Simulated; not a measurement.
# Cd2GeTe3: the cost of one run

Method: DFT PBE, scalar-relativistic, plane waves, PAW.

## 1. The structure to begin with

The structure is hexagonal, space group P6/mmm (No. 191). The conventional cell has a = 6.563 Å, b = 6.563 Å, c = 4.639 Å, α = 90.00°, β = 90.00°, γ = 120.00°. Around Cd (site symmetry -6m2) lie 6 Te at 2.99 Å. Ge (site symmetry 6/mmm) has 6 Cd at 3.79 Å and 12 Te at 4.02 Å as nearest neighbours. Around Te (site symmetry mmm) lie 4 Cd at 2.99 Å and 4 Te at 3.28 Å and 4 Ge at 4.02 Å.

Structure file:

```
CELL_PARAMETERS angstrom
6.56297 0.00000 0.00000
-3.28149 5.68370 0.00000
0.00000 0.00000 4.63904
ATOMIC_POSITIONS crystal
Cd 0.33333 0.66667 0.00000
Cd 0.66667 0.33333 0.00000
Ge 0.00000 0.00000 0.00000
Te 0.50000 0.00000 0.50000
Te 0.50000 0.50000 0.50000
Te 0.00000 0.50000 0.50000
```

A structure generator made this guess: species swapped into a database cell of PrAl2Ni3 (P6/mmm, No. 191), with Ge on the Pr sites, Cd on the Al sites and Te on the Ni sites. Its size is a rough estimate.

## 2. The guess as it stands, on a coarse mesh

Input file input.yaml:

```yaml
crystal:
  lattice:
    - [6.56297261, 0.0, 0.0]
    - [-3.2814863, 5.683701, 0.0]
    - [0.0, 0.0, 4.63904011]
  atoms:
    - { symbol: Cd, position: [0.33333333, 0.66666667, 0.0] }
    - { symbol: Cd, position: [0.66666667, 0.33333333, 0.0] }
    - { symbol: Ge, position: [0.0, 0.0, 0.0] }
    - { symbol: Te, position: [0.5, 0.0, 0.5] }
    - { symbol: Te, position: [0.5, 0.5, 0.5] }
    - { symbol: Te, position: [0.0, 0.5, 0.5] }
basis:
  ecutwfc: 420
kpoints:
  mp_grid: { grid: [3, 3, 4] }
hamiltonian:
  xc: pbe
scf:
  occupations: { method: gaussian, width: 0.1 }
  lower_state_search: "off"
output:
  forces: true
  stress: true
  eigenvalues: true
```

The run is started by

```
$ dft run input.yaml --threads 1 --pin off --max-ram 2048MiB --backend cpu --events-out ev --progress --plain --runs-dir out
```

**Question.** How long does this run take on 1 thread of Arm Neoverse V1, shared host, and how much memory does it need?

About 8 s, with a peak of 0.45 GiB.
